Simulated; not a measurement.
# Ti3W2: properties of a relaxed candidate, part 3 of 3

The task, for Ti3W2: compute bands, density of states and charges, tighten the relaxation, compute its phonons and get its elastic tensor.

DFT PBE, scalar-relativistic, plane waves, PAW. The steps go on from the part before.

**4. Changed: mp_grid.grid [4, 4, 4]**

input.yaml reads:

```yaml
crystal:
  lattice:
    - [2.2689812929, 1.3099969602, 4.5940006417]
    - [-2.2689812929, 1.3099969602, 4.5940006417]
    - [0.0, -2.6199939205, 4.5940006417]
  atoms:
    - { symbol: Ti, position: [0.6020822559, 0.6020822559, 0.6020822559] }
    - { symbol: Ti, position: [0.3979177441, 0.3979177441, 0.3979177441] }
    - { symbol: Ti, position: [0.0, 0.0, 0.0] }
    - { symbol: W, position: [0.1975475321, 0.1975475321, 0.1975475321] }
    - { symbol: W, position: [0.8024524679, 0.8024524679, 0.8024524679] }
basis:
  ecutwfc: 420
kpoints:
  mp_grid: { grid: [4, 4, 4] }
hamiltonian:
  xc: pbe
scf:
  occupations: { method: fermi_dirac, width: 0.15 }
output:
  forces: true
  eigenvalues: true
  stress: true
```

On the command line:

```
$ dft run input.yaml --threads 1 --pin off --max-ram 3072MiB --backend cpu --events-out ev --progress --plain --runs-dir out
```

Log (excerpt; [...] marks lines left out):

```text
Warning: RAYON_NUM_THREADS=1 ignored (pool sized by the plan → 1); use --threads N
band count auto-derived: 40 (N_el = 64.0; filled up to band 32; 39 by the electrons, moments and atoms)
[...]
Pseudopotentials: kind: paw
Pseudopotential: Ti, paw, valence charge 12, recommended cutoff 420 eV (normal), Ti.paw
Pseudopotential: W, paw, valence charge 14, recommended cutoff 420 eV (normal), W.paw
Functional definition: PBE
[...]
Crystal: 5 atoms, lattice volume = 81.930 Å³
[...]
  atom   2  Ti    -0.00000000     0.00000000    -0.04144526
  atom   3  Ti    -0.00000000     0.00000000    -0.00000000
  atom   4  W      0.00000000    -0.00000000     0.03452218
  atom   5  W      0.00000000     0.00000000    -0.03452218
[...]
--- Stress (GPa, compression-positive) ---
       -0.270439      -0.000000       0.000000
       -0.000000      -0.270439      -0.000000
        0.000000      -0.000000       0.771812
  P = ⅓ Tr σ = 0.0770 GPa (0.770 kbar)
--- Band table (eV; the first three rows and the last of 13) ---
[...]
```

It took 2 s on 1 thread of Intel Xeon Platinum 8375C at 2.90GHz (Ice Lake), shared host; peak memory 0.4 GiB.

| run | ending | energy change | pressure (GPa) | gap (eV) | force (eV/Å) | cycles | time |
| --- | --- | --- | --- | --- | --- | --- | --- |
| step 3 | converged | 0 | 0.0 | 0.00 | 0.00 | 44 | 3.3 min |
| variant | converged | +1.3 meV/atom | 0.1 | 0.00 | 0.04 | 6 | 2 s |

Changing the k-point mesh moves the energy by +1.3 meV/atom, and the largest force goes from 0.00 to 0.04 eV/Å. The energy is not variational in the mesh, so the sign tells nothing.

**5. Zone-centre modes**

input.yaml reads:

```yaml
crystal:
  lattice:
    - [2.2689812929, 1.3099969602, 4.5940006417]
    - [-2.2689812929, 1.3099969602, 4.5940006417]
    - [0.0, -2.6199939205, 4.5940006417]
  atoms:
    - { symbol: Ti, position: [0.6020822559, 0.6020822559, 0.6020822559] }
    - { symbol: Ti, position: [0.3979177441, 0.3979177441, 0.3979177441] }
    - { symbol: Ti, position: [0.0, 0.0, 0.0] }
    - { symbol: W, position: [0.1975475321, 0.1975475321, 0.1975475321] }
    - { symbol: W, position: [0.8024524679, 0.8024524679, 0.8024524679] }
basis:
  ecutwfc: 420
kpoints:
  mp_grid: { grid: [12, 12, 12] }
hamiltonian:
  xc: pbe
scf:
  occupations: { method: fermi_dirac, width: 0.15 }
output:
  eigenvalues: true
phonons:
  method: dfpt
  eigenvectors: true
```

On the command line:

```
$ dft run input.yaml --threads 1 --pin off --max-ram 3072MiB --backend cpu --events-out ev --progress --plain --runs-dir out
```

Log:

```text
Warning: RAYON_NUM_THREADS=1 ignored (pool sized by the plan → 1); use --threads N
band count auto-derived: 40 (N_el = 64.0; filled up to band 32; 39 by the electrons, moments and atoms)
[... 9 set-up lines as earlier in the session ...]
Crystal: 5 atoms, lattice volume = 81.930 Å³
Basis set: ecut = 420 eV, 1611 PW (Γ), exchange–correlation on 72×72×72 points (8 copies of the dense FFT grid, shifted against one another)
Bands: 40, of which v1, the nominal top of the filled ones, is band 32 counted from 1 (31 counted from 0)
[... 1 set-up line as earlier in the session ...]
k-points: 476 of 1728 (irreducible under 2 space group operations, time reversal used)
[... 8 set-up lines as earlier in the session ...]
SCF iter   1: F=—  HF=-28268.967817 eV  |F-HF|=—  |Δ(HF+E_count)|=         —  Δρ=8.04e-3  dr2=1.30e-1  ethr=1.77e-3  ⟨swp⟩=4.0  Hψ=69978  notcnv=0
preconditioner: auto → Kerker (q_TF=auto, 2.618 Å⁻¹)  [metal: Δε(μ)=0.001 eV  Ē_g=3.685 eV  σ=0.150 eV  W_gap=0.00  n_scr=20 (ndim 8)  ℏωp=20.1 eV  f_vac=0.000  D(μ)=7.45/eV (n_scr^D=94)]
SCF iter   2: F=—  HF=-28268.957998 eV  |F-HF|=—  |Δ(HF+E_count)|=   9.82e-3  Δρ=3.76e-3  dr2=2.81e-2  ethr=2.03e-4  ⟨swp⟩=1.0  Hψ=22848  notcnv=0
SCF iter   3: F=—  HF=-28268.955382 eV  |F-HF|=—  |Δ(HF+E_count)|=   2.62e-3  Δρ=5.31e-4  dr2=1.80e-4  ethr=4.39e-5  ⟨swp⟩=2.0  Hψ=22060  notcnv=0
SCF iter   4: F=—  HF=-28268.955384 eV  |F-HF|=—  |Δ(HF+E_count)|=   2.29e-6  Δρ=7.34e-5  dr2=5.13e-6  ethr=2.81e-7  ⟨swp⟩=2.0  Hψ=25811  notcnv=0
SCF iter   5: F=—  HF=-28268.955383 eV  |F-HF|=—  |Δ(HF+E_count)|=   8.75e-7  Δρ=1.86e-5  dr2=2.24e-7  ethr=8.02e-9  ⟨swp⟩=2.7  Hψ=30422  notcnv=0
SCF iter   6: F=—  HF=-28268.955383 eV  |F-HF|=—  |Δ(HF+E_count)|=   1.45e-8  Δρ=4.22e-6  dr2=1.21e-8  ethr=3.49e-10  ⟨swp⟩=2.5  Hψ=29808  notcnv=0
SCF iter   7: F=—  HF=-28268.955383 eV  |F-HF|=—  |Δ(HF+E_count)|=  9.53e-10  Δρ=1.07e-6  dr2=1.22e-9  ethr=1.89e-11  ⟨swp⟩=2.0  Hψ=29844  notcnv=0
SCF iter   8: F=—  HF=-28268.955383 eV  |F-HF|=—  |Δ(HF+E_count)|=  3.64e-11  Δρ=1.95e-7  dr2=3.12e-11  ethr=1.90e-12  ⟨swp⟩=2.2  Hψ=23348  notcnv=0
SCF iter   9: F=-28268.955383 eV  HF=-28268.955383 eV  |F-HF|=0.00e0  |Δ(HF+E_count)|=  7.28e-12  Δρ=5.00e-8  dr2=2.46e-12  ethr=1.00e-12  ⟨swp⟩=5.9  Hψ=77795  notcnv=0
the search or the solves at the SCF's close seem to have found levels that the self-consistency loop had missed (the run counts 2). By its estimate they hold 4.44e-12 electrons. The energies and the density leave them out; if the run goes on with those levels, later outputs use occupations computed again with them
SCF 1 converged in 9 iterations: F = -28268.955383 eV  dr2 = 2.46e-12
DFPT response loops at Γ: preconditioner auto → Kerker (q_TF=auto, 2.618 Å⁻¹) (partly filled bands, converged f_vac=0.000); β = 1.00, the filter's whole step (`scf.mixing.beta` (0.50) is not read by the response loops under this deck's `scf.mixing.preconditioner`; to damp them name `kerker` or `kerker_dos`, under which they read `scf.mixing.beta`, and type it under 1.00, their step now; both keys bind the ground state too); Broyden in place of MSR1
the response loops of the zone centre start from zero, take more passes and end by a threshold: the memory limit or budget leaves too little room for the subspace of the ground state's own states beside the solves, or none could be made (phonons.method)
```

Run time: 20 min. Hardware: 1 thread of Intel Xeon Platinum 8375C at 2.90GHz (Ice Lake), shared host.

Time ran out before the run ended; nothing from it is used below.

**6. Strained cells: the elastic tensor**

Edit input.yaml of step 5 so:

```diff
@@ -20,5 +20,8 @@
 output:
+  forces: true
+  stress: true
   eigenvalues: true
-phonons:
-  method: dfpt
-  eigenvectors: true
+elastic:
+  mode: relaxed_ion
+  amplitude: 0.005
+  stencil: two_point
```

On the command line:

```
$ dft run input.yaml --threads 1 --pin off --max-ram 3072MiB --backend cpu --events-out ev --progress --plain --runs-dir out
```

Log:

```text
Warning: RAYON_NUM_THREADS=1 ignored (pool sized by the plan → 1); use --threads N
band count auto-derived: 43 (N_el = 64.0; filled up to band 32; 39 by the electrons, moments and atoms)
[... 9 set-up lines as earlier in the session ...]
Crystal: 5 atoms, lattice volume = 81.930 Å³
Basis set: ecut = 420 eV, 1611 PW (Γ), exchange–correlation on 72×72×72 points (8 copies of the dense FFT grid, shifted against one another)
Bands: 43, of which v1, the nominal top of the filled ones, is band 32 counted from 1 (31 counted from 0)
[... 2 set-up lines as earlier in the session ...]
k-points: 189 of 1728
[... 8 set-up lines as earlier in the session ...]
SCF iter   1: F=—  HF=-28268.967658 eV  |F-HF|=—  |Δ(HF+E_count)|=         —  Δρ=8.00e-3  dr2=1.28e-1  ethr=1.77e-3  ⟨swp⟩=4.2  Hψ=29105  notcnv=0
preconditioner: auto → Kerker (q_TF=auto, 2.618 Å⁻¹)  [metal: Δε(μ)=0.001 eV  Ē_g=4.117 eV  σ=0.150 eV  W_gap=0.00  n_scr=20 (ndim 8)  ℏωp=20.1 eV  f_vac=0.000  D(μ)=7.45/eV (n_scr^D=94)]
SCF iter   2: F=—  HF=-28268.958655 eV  |F-HF|=—  |Δ(HF+E_count)|=   9.00e-3  Δρ=4.18e-3  dr2=3.56e-2  ethr=2.01e-4  ⟨swp⟩=1.0  Hψ=9639  notcnv=0
SCF iter   3: F=—  HF=-28268.955382 eV  |F-HF|=—  |Δ(HF+E_count)|=   3.27e-3  Δρ=4.45e-4  dr2=1.07e-4  ethr=5.57e-5  ⟨swp⟩=1.8  Hψ=8607  notcnv=0
SCF iter   4: F=—  HF=-28268.955376 eV  |F-HF|=—  |Δ(HF+E_count)|=   6.20e-6  Δρ=9.80e-5  dr2=1.66e-5  ethr=1.67e-7  ⟨swp⟩=2.2  Hψ=12185  notcnv=0
SCF iter   5: F=—  HF=-28268.955384 eV  |F-HF|=—  |Δ(HF+E_count)|=   7.36e-6  Δρ=1.71e-5  dr2=1.58e-7  ethr=2.59e-8  ⟨swp⟩=2.0  Hψ=9026  notcnv=0
SCF iter   6: F=—  HF=-28268.955383 eV  |F-HF|=—  |Δ(HF+E_count)|=   6.63e-8  Δρ=4.63e-6  dr2=1.28e-8  ethr=2.47e-10  ⟨swp⟩=2.0  Hψ=13787  notcnv=0
SCF iter   7: F=—  HF=-28268.955383 eV  |F-HF|=—  |Δ(HF+E_count)|=  4.22e-10  Δρ=1.07e-6  dr2=9.71e-10  ethr=1.99e-11  ⟨swp⟩=3.0  Hψ=15761  notcnv=0
SCF iter   8: F=—  HF=-28268.955383 eV  |F-HF|=—  |Δ(HF+E_count)|=  6.55e-11  Δρ=2.09e-7  dr2=5.65e-11  ethr=1.52e-12  ⟨swp⟩=2.6  Hψ=12940  notcnv=0
SCF iter   9: F=—  HF=-28268.955383 eV  |F-HF|=—  |Δ(HF+E_count)|=  3.64e-12  Δρ=4.01e-8  dr2=1.03e-12  ethr=8.82e-14 (applied; sched 1.00e-12)  ⟨swp⟩=2.0  Hψ=10260  notcnv=0
SCF iter  10: F=-28268.955383 eV  HF=-28268.955383 eV  |F-HF|=3.64e-12  |Δ(HF+E_count)|=  7.28e-12  Δρ=1.02e-8  dr2=8.19e-14  ethr=1.00e-12  ⟨swp⟩=4.7  Hψ=25137  notcnv=0
the search or the solves at the SCF's close seem to have found levels that the self-consistency loop had missed (the run counts 2). By its estimate they hold 2.34e-12 electrons. The energies and the density leave them out; if the run goes on with those levels, later outputs use occupations computed again with them
SCF 1 converged in 10 iterations: F = -28268.955383 eV  dr2 = 8.19e-14
relax step   1: F+E_penalty+E_count = -28268.95538348 eV  Δ(F+E_penalty+E_count) = +0.000e0 eV  max|allowed force component| = 7.516e-5 eV/Å  Δτ_max = 0.0000 Å  (10 SCF iters, accepted)
[... 2 set-up lines as earlier in the session ...]
iter 1 solved again at ethr=1.82e-8 eV; its pass at ethr=3.10e-3 eV (dr2=1.17e-5 eV) is discarded
SCF iter   1: F=—  HF=-28268.955377 eV  |F-HF|=—  |Δ(HF+E_count)|=         —  Δρ=4.99e-5  dr2=3.94e-6  ethr=1.82e-8  ⟨swp⟩=3.6  Hψ=50681  notcnv=0
preconditioner: auto → Kerker (q_TF=auto, 2.618 Å⁻¹)  [metal: Δε(μ)=0.003 eV  Ē_g=4.101 eV  σ=0.150 eV  W_gap=0.00  n_scr=20 (ndim 8)  ℏωp=20.1 eV  f_vac=0.000  D(μ)=7.57/eV (n_scr^D=94)]
SCF iter   2: F=—  HF=-28268.955384 eV  |F-HF|=—  |Δ(HF+E_count)|=   7.03e-6  Δρ=2.26e-5  dr2=1.09e-6  ethr=6.15e-9  ⟨swp⟩=1.0  Hψ=8130  notcnv=0
SCF iter   3: F=—  HF=-28268.955383 eV  |F-HF|=—  |Δ(HF+E_count)|=   2.57e-7  Δρ=3.07e-6  dr2=2.31e-8  ethr=1.71e-9  ⟨swp⟩=2.0  Hψ=10437  notcnv=0
SCF iter   4: F=—  HF=-28268.955383 eV  |F-HF|=—  |Δ(HF+E_count)|=   6.48e-9  Δρ=8.71e-7  dr2=6.41e-10  ethr=3.61e-11  ⟨swp⟩=2.0  Hψ=10704  notcnv=0
SCF iter   5: F=—  HF=-28268.955383 eV  |F-HF|=—  |Δ(HF+E_count)|=  8.00e-11  Δρ=1.15e-7  dr2=9.78e-12  ethr=1.00e-12  ⟨swp⟩=2.0  Hψ=10473  notcnv=0
SCF iter   6: F=—  HF=-28268.955383 eV  |F-HF|=—  |Δ(HF+E_count)|=  7.28e-12  Δρ=2.68e-8  dr2=4.36e-13  ethr=1.53e-14 (applied; sched 1.00e-12)  ⟨swp⟩=2.0  Hψ=13330  notcnv=0
SCF iter   7: F=-28268.955383 eV  HF=-28268.955383 eV  |F-HF|=1.09e-11  |Δ(HF+E_count)|=    0.00e0  Δρ=5.76e-9  dr2=3.28e-14  ethr=1.00e-12  ⟨swp⟩=4.0  Hψ=23977  notcnv=0
SCF 2 converged in 7 iterations: F = -28268.955383 eV  dr2 = 3.28e-14
relax step   2: F+E_penalty+E_count = -28268.95538348 eV  Δ(F+E_penalty+E_count) = -5.202e-10 eV  max|allowed force component| = 3.557e-5 eV/Å  Δτ_max = 0.0000 Å  (7 SCF iters, accepted)
iter 1 solved again at ethr=2.12e-8 eV; its pass at ethr=3.10e-3 eV (dr2=1.36e-5 eV) is discarded
SCF iter   1: F=—  HF=-28268.955374 eV  |F-HF|=—  |Δ(HF+E_count)|=         —  Δρ=3.42e-7  dr2=4.43e-11  ethr=2.12e-8  ⟨swp⟩=3.7  Hψ=50236  notcnv=0
eigensolver tolerance schedule: the retry pair's looser diagonalisation over-reported the residual by 306166.01 of it (diagonalisation noise at an unbounded share of the residual, at the tolerance the schedule requests for it); recorded, not acted on — ethr = c·dr2/N_el stays at c = 1.0e-1
SCF iter   2: F=—  HF=-28268.955383 eV  |F-HF|=—  |Δ(HF+E_count)|=   9.25e-6  Δρ=1.43e-7  dr2=6.20e-12  ethr=6.92e-14 (applied; sched 1.00e-12)  ⟨swp⟩=4.5  Hψ=23578  notcnv=0
SCF iter   3: F=—  HF=-28268.955383 eV  |F-HF|=—  |Δ(HF+E_count)|=  3.64e-12  Δρ=9.85e-8  dr2=3.10e-12  ethr=9.68e-15 (applied; sched 1.00e-12)  ⟨swp⟩=1.3  Hψ=8243  notcnv=0
SCF iter   4: F=—  HF=-28268.955383 eV  |F-HF|=—  |Δ(HF+E_count)|=    0.00e0  Δρ=5.88e-8  dr2=1.26e-12  ethr=4.85e-15 (applied; sched 1.00e-12)  ⟨swp⟩=1.3  Hψ=8238  notcnv=0
SCF iter   5: F=—  HF=-28268.955383 eV  |F-HF|=—  |Δ(HF+E_count)|=  1.09e-11  Δρ=4.27e-8  dr2=6.92e-13  ethr=1.97e-15 (applied; sched 1.00e-12)  ⟨swp⟩=1.0  Hψ=8127  notcnv=0
SCF iter   6: F=—  HF=-28268.955383 eV  |F-HF|=—  |Δ(HF+E_count)|=  3.64e-12  Δρ=2.53e-8  dr2=2.44e-13  ethr=1.08e-15 (applied; sched 1.00e-12)  ⟨swp⟩=1.0  Hψ=8135  notcnv=0
iter 7 did not close the SCF: its close was put off for the readings that it lacked (scf_convergence_deferred on its scf_iter line)
SCF iter   7: F=-28268.955383 eV  HF=-28268.955383 eV  |F-HF|=3.64e-12  |Δ(HF+E_count)|=    0.00e0  Δρ=5.13e-9  dr2=1.07e-14  ethr=3.81e-16 (applied; sched 1.00e-12)  ⟨swp⟩=2.8  Hψ=12361  notcnv=0
iter 8 did not close the SCF: its close was put off for the readings that it lacked (scf_convergence_deferred on its scf_iter line)
SCF iter   8: F=-28268.955383 eV  HF=-28268.955383 eV  |F-HF|=7.28e-12  |Δ(HF+E_count)|=  3.64e-12  Δρ=4.50e-9  dr2=7.71e-15  ethr=1.56e-16 (applied; sched 1.00e-12)  ⟨swp⟩=1.0  Hψ=8127  notcnv=0
iter 9 did not close the SCF: its close was put off for the readings that it lacked (scf_convergence_deferred on its scf_iter line)
SCF iter   9: F=-28268.955383 eV  HF=-28268.955383 eV  |F-HF|=7.28e-12  |Δ(HF+E_count)|=  1.46e-11  Δρ=9.53e-10  dr2=3.28e-16  ethr=1.56e-16 (applied; sched 1.00e-12)  ⟨swp⟩=1.0  Hψ=8127  notcnv=0
iter 10 did not close the SCF: its close was put off for the readings that it lacked (scf_convergence_deferred on its scf_iter line)
SCF iter  10: F=-28268.955383 eV  HF=-28268.955383 eV  |F-HF|=0.00e0  |Δ(HF+E_count)|=  2.18e-11  Δρ=1.57e-11  dr2=2.09e-19  ethr=1.56e-16 (applied; sched 1.00e-12)  ⟨swp⟩=1.0  Hψ=8127  notcnv=0
SCF iter  11: F=-28268.955383 eV  HF=-28268.955383 eV  |F-HF|=3.64e-12  |Δ(HF+E_count)|=  1.09e-11  Δρ=5.90e-12  dr2=2.11e-20  ethr=1.00e-12  ⟨swp⟩=1.0  Hψ=17010  notcnv=0
SCF 3 converged in 11 iterations: F = -28268.955383 eV  dr2 = 2.11e-20
Crystal: 5 atoms, lattice volume = 81.520 Å³
Basis set: ecut = 420 eV, 1603 PW (Γ), exchange–correlation on 72×72×72 points (8 copies of the dense FFT grid, shifted against one another)
Symmetry: 4 space group operations
k-points: 476 of 1728
iter 1 solved again at ethr=1.20e-4 eV; its pass at ethr=3.10e-3 eV (dr2=7.68e-2 eV) is discarded
SCF iter   1: F=—  HF=-28268.982953 eV  |F-HF|=—  |Δ(HF+E_count)|=         —  Δρ=1.18e-2  dr2=7.77e-2  ethr=1.20e-4  ⟨swp⟩=1.0  Hψ=92638  notcnv=0
preconditioner: auto → Kerker (q_TF=auto, 2.620 Å⁻¹)  [metal: Δε(μ)=0.002 eV  Ē_g=4.168 eV  σ=0.150 eV  W_gap=0.00  n_scr=20 (ndim 8)  ℏωp=20.1 eV  f_vac=0.000  D(μ)=7.47/eV (n_scr^D=94)]
SCF iter   2: F=—  HF=-28268.959633 eV  |F-HF|=—  |Δ(HF+E_count)|=   2.33e-2  Δρ=5.39e-3  dr2=1.70e-2  ethr=1.20e-4  ⟨swp⟩=2.8  Hψ=27431  notcnv=0
SCF iter   3: F=—  HF=-28268.953732 eV  |F-HF|=—  |Δ(HF+E_count)|=   5.90e-3  Δρ=4.52e-4  dr2=1.55e-4  ethr=2.66e-5  ⟨swp⟩=3.0  Hψ=41428  notcnv=0
SCF iter   4: F=—  HF=-28268.953734 eV  |F-HF|=—  |Δ(HF+E_count)|=   2.02e-6  Δρ=1.06e-4  dr2=8.82e-6  ethr=2.42e-7  ⟨swp⟩=2.0  Hψ=26094  notcnv=0
SCF iter   5: F=—  HF=-28268.953739 eV  |F-HF|=—  |Δ(HF+E_count)|=   5.04e-6  Δρ=1.62e-5  dr2=1.35e-7  ethr=1.38e-8  ⟨swp⟩=2.1  Hψ=26875  notcnv=0
SCF iter   6: F=—  HF=-28268.953739 eV  |F-HF|=—  |Δ(HF+E_count)|=   2.92e-7  Δρ=4.11e-6  dr2=1.35e-8  ethr=2.11e-10  ⟨swp⟩=2.2  Hψ=36128  notcnv=0
SCF iter   7: F=—  HF=-28268.953739 eV  |F-HF|=—  |Δ(HF+E_count)|=  9.39e-10  Δρ=8.96e-7  dr2=5.75e-10  ethr=2.11e-11  ⟨swp⟩=2.4  Hψ=28576  notcnv=0
SCF iter   8: F=—  HF=-28268.953739 eV  |F-HF|=—  |Δ(HF+E_count)|=  1.09e-11  Δρ=2.02e-7  dr2=3.93e-11  ethr=8.98e-13 (applied; sched 1.00e-12)  ⟨swp⟩=2.2  Hψ=33667  notcnv=0
SCF iter   9: F=—  HF=-28268.953739 eV  |F-HF|=—  |Δ(HF+E_count)|=  7.28e-12  Δρ=5.29e-8  dr2=2.16e-12  ethr=6.14e-14 (applied; sched 1.00e-12)  ⟨swp⟩=2.6  Hψ=28545  notcnv=0
SCF iter  10: F=-28268.953739 eV  HF=-28268.953739 eV  |F-HF|=3.64e-12  |Δ(HF+E_count)|=    0.00e0  Δρ=1.17e-8  dr2=9.23e-14  ethr=1.00e-12  ⟨swp⟩=2.7  Hψ=71970  notcnv=0
SCF 4 converged in 10 iterations: F = -28268.953739 eV  dr2 = 9.23e-14
relax step   1: F+E_penalty+E_count = -28268.95373949 eV  Δ(F+E_penalty+E_count) = +0.000e0 eV  max|allowed force component| = 1.133e-2 eV/Å  Δτ_max = 0.0000 Å  (10 SCF iters, accepted)
[... 12 lines left out ...]
relax step   2: F+E_penalty+E_count = -28268.95375308 eV  Δ(F+E_penalty+E_count) = -1.359e-5 eV  max|allowed force component| = 1.247e-2 eV/Å  Δτ_max = 0.0020 Å  (8 SCF iters, accepted)
[... 10 lines left out ...]
relax step   3: F+E_penalty+E_count = -28268.95376532 eV  Δ(F+E_penalty+E_count) = -1.224e-5 eV  max|allowed force component| = 5.865e-4 eV/Å  Δτ_max = 0.0009 Å  (8 SCF iters, accepted)
[... 16 lines left out ...]
relax step   4: F+E_penalty+E_count = -28268.95376538 eV  Δ(F+E_penalty+E_count) = -6.235e-8 eV  max|allowed force component| = 5.379e-5 eV/Å  Δτ_max = 0.0001 Å  (10 SCF iters, accepted)
[... 14 lines left out ...]
relax step   5: F+E_penalty+E_count = -28268.95376538 eV  Δ(F+E_penalty+E_count) = -2.474e-10 eV  max|allowed force component| = 3.201e-5 eV/Å  Δτ_max = 0.0000 Å  (9 SCF iters, accepted)
[... 33 lines left out ...]
relax step   1: F+E_penalty+E_count = -28268.95375985 eV  Δ(F+E_penalty+E_count) = +0.000e0 eV  max|allowed force component| = 1.091e-2 eV/Å  Δτ_max = 0.0000 Å  (11 SCF iters, accepted)
iter 1 solved again at ethr=9.69e-8 eV; its pass at ethr=3.10e-3 eV (dr2=6.20e-5 eV) is discarded
SCF iter   1: F=—  HF=-28268.953789 eV  |F-HF|=—  |Δ(HF+E_count)|=         —  Δρ=2.13e-4  dr2=6.12e-5  ethr=9.69e-8  ⟨swp⟩=1.7  Hψ=72993  notcnv=0
preconditioner: auto → Kerker (q_TF=auto, 2.616 Å⁻¹)  [metal: Δε(μ)=0.004 eV  Ē_g=4.080 eV  σ=0.150 eV  W_gap=0.01  n_scr=20 (ndim 8)  ℏωp=20.0 eV  f_vac=0.000  D(μ)=7.59/eV (n_scr^D=94)]
SCF iter   2: F=—  HF=-28268.953793 eV  |F-HF|=—  |Δ(HF+E_count)|=   3.85e-6  Δρ=1.21e-4  dr2=2.10e-5  ethr=9.56e-8  ⟨swp⟩=1.0  Hψ=20468  notcnv=0
SCF iter   3: F=—  HF=-28268.953786 eV  |F-HF|=—  |Δ(HF+E_count)|=   6.98e-6  Δρ=1.39e-5  dr2=1.78e-7  ethr=3.28e-8  ⟨swp⟩=2.0  Hψ=25192  notcnv=0
SCF iter   4: F=—  HF=-28268.953786 eV  |F-HF|=—  |Δ(HF+E_count)|=   2.97e-7  Δρ=3.03e-6  dr2=7.23e-9  ethr=2.78e-10  ⟨swp⟩=2.0  Hψ=26774  notcnv=0
SCF iter   5: F=—  HF=-28268.953786 eV  |F-HF|=—  |Δ(HF+E_count)|=  7.86e-10  Δρ=5.26e-7  dr2=1.87e-10  ethr=1.13e-11  ⟨swp⟩=2.1  Hψ=27694  notcnv=0
SCF iter   6: F=—  HF=-28268.953786 eV  |F-HF|=—  |Δ(HF+E_count)|=  7.28e-12  Δρ=1.47e-7  dr2=1.14e-11  ethr=2.92e-13 (applied; sched 1.00e-12)  ⟨swp⟩=2.3  Hψ=32596  notcnv=0
SCF iter   7: F=—  HF=-28268.953786 eV  |F-HF|=—  |Δ(HF+E_count)|=  7.28e-12  Δρ=3.43e-8  dr2=1.07e-12  ethr=1.78e-14 (applied; sched 1.00e-12)  ⟨swp⟩=2.0  Hψ=30715  notcnv=0
SCF iter   8: F=-28268.953786 eV  HF=-28268.953786 eV  |F-HF|=0.00e0  |Δ(HF+E_count)|=    0.00e0  Δρ=7.46e-9  dr2=4.53e-14  ethr=1.00e-12  ⟨swp⟩=2.2  Hψ=71081  notcnv=0
SCF 11 converged in 8 iterations: F = -28268.953786 eV  dr2 = 4.53e-14
relax step   2: F+E_penalty+E_count = -28268.95378624 eV  Δ(F+E_penalty+E_count) = -2.639e-5 eV  max|allowed force component| = 2.252e-4 eV/Å  Δτ_max = 0.0015 Å  (8 SCF iters, accepted)
SCF iter   1: F=—  HF=-28268.953777 eV  |F-HF|=—  |Δ(HF+E_count)|=         —  Δρ=4.45e-6  dr2=3.03e-8  ethr=4.79e-10  ⟨swp⟩=9.3  Hψ=99068  notcnv=0
SCF iter   2: F=—  HF=-28268.953786 eV  |F-HF|=—  |Δ(HF+E_count)|=   9.41e-6  Δρ=2.54e-6  dr2=1.08e-8  ethr=4.73e-11  ⟨swp⟩=1.7  Hψ=24978  notcnv=0
Step cancelled. What follows is not a result of the run: it is the report of the last solve that finished, which converged after 8 SCF iterations.
Free energy (F): -28268.953786 eV
Harris-Foulkes:  -28268.953786 eV  (|F-HF|=0.00e0)
Internal energy: -28268.401755 eV  (E = F + TS)
E sigma→0 (E₀):  -28268.677771 eV
Entropy (-TS):   -0.552031 eV (-110.406 meV/atom)
Fermi energy:    16.703267 eV
--- Per-component energies (eV) ---
  E_band       = -644.259801
  E_kinetic    = 1716.996334
  E_local      = -3628.336464  (includes V_loc(G=0)·N_el)
  E_nonlocal   = 26.551732
  E_hartree    = 1423.177242
  E_xc         = -825.891158
  E_vxc        = -843.050887  (∫ρ·V_xc dr)
  E_paw        = -20267.969371  (= ΣΔE_a)
  E_vpaw       = -762.775258  (= ΣTr[D̂ρ^β])
  E_aug_tail   = 0.000258  (compensation charges beyond the density's cutoff)
  E_ewald      = -6712.930328
  E_smearing   = -0.552031  (= −TS)
  E_closure    = 0.000000  (closes the sum)
  Σ components = -28268.953786   (vs F -28268.953786, Δ=0.00e0)
--- Forces (eV/Å), atoms counted from 1 ---
  atom   1  Ti     0.00000000    -0.00022088    -0.00003302
  atom   2  Ti     0.00000000     0.00022088     0.00003302
  atom   3  Ti     0.00000000     0.00000000    -0.00000000
  atom   4  W      0.00000000    -0.00001938    -0.00022516
  atom   5  W      0.00000000     0.00001938     0.00022516
  max |Σ_I F_I| component: 2.71e-20 eV/Å
End of that report.
Error: SIGTERM received: cancelled by the caller after 2 completed SCF iterations
```

Run time: 12 min. Hardware: 1 thread of Intel Xeon Platinum 8375C at 2.90GHz (Ice Lake), shared host.

The run hit its time limit, so its numbers aren't used.

**7. Summary of results**

What follows sums up all 3 parts.

| quantity | value |
| --- | --- |
| gap | none (metal) |
| states at the Fermi level | 5.54 per eV per cell |
| Bader charges | Ti +0.84 to +0.90, W -1.32 e |

In words: There is no gap at this level. Of the projected weight within 0.25 eV of the Fermi level, the largest part is Ti 3d (71 %). Bader charges go up to 1.3 e. Spin-orbit coupling is left out, which matters for the bands of W.
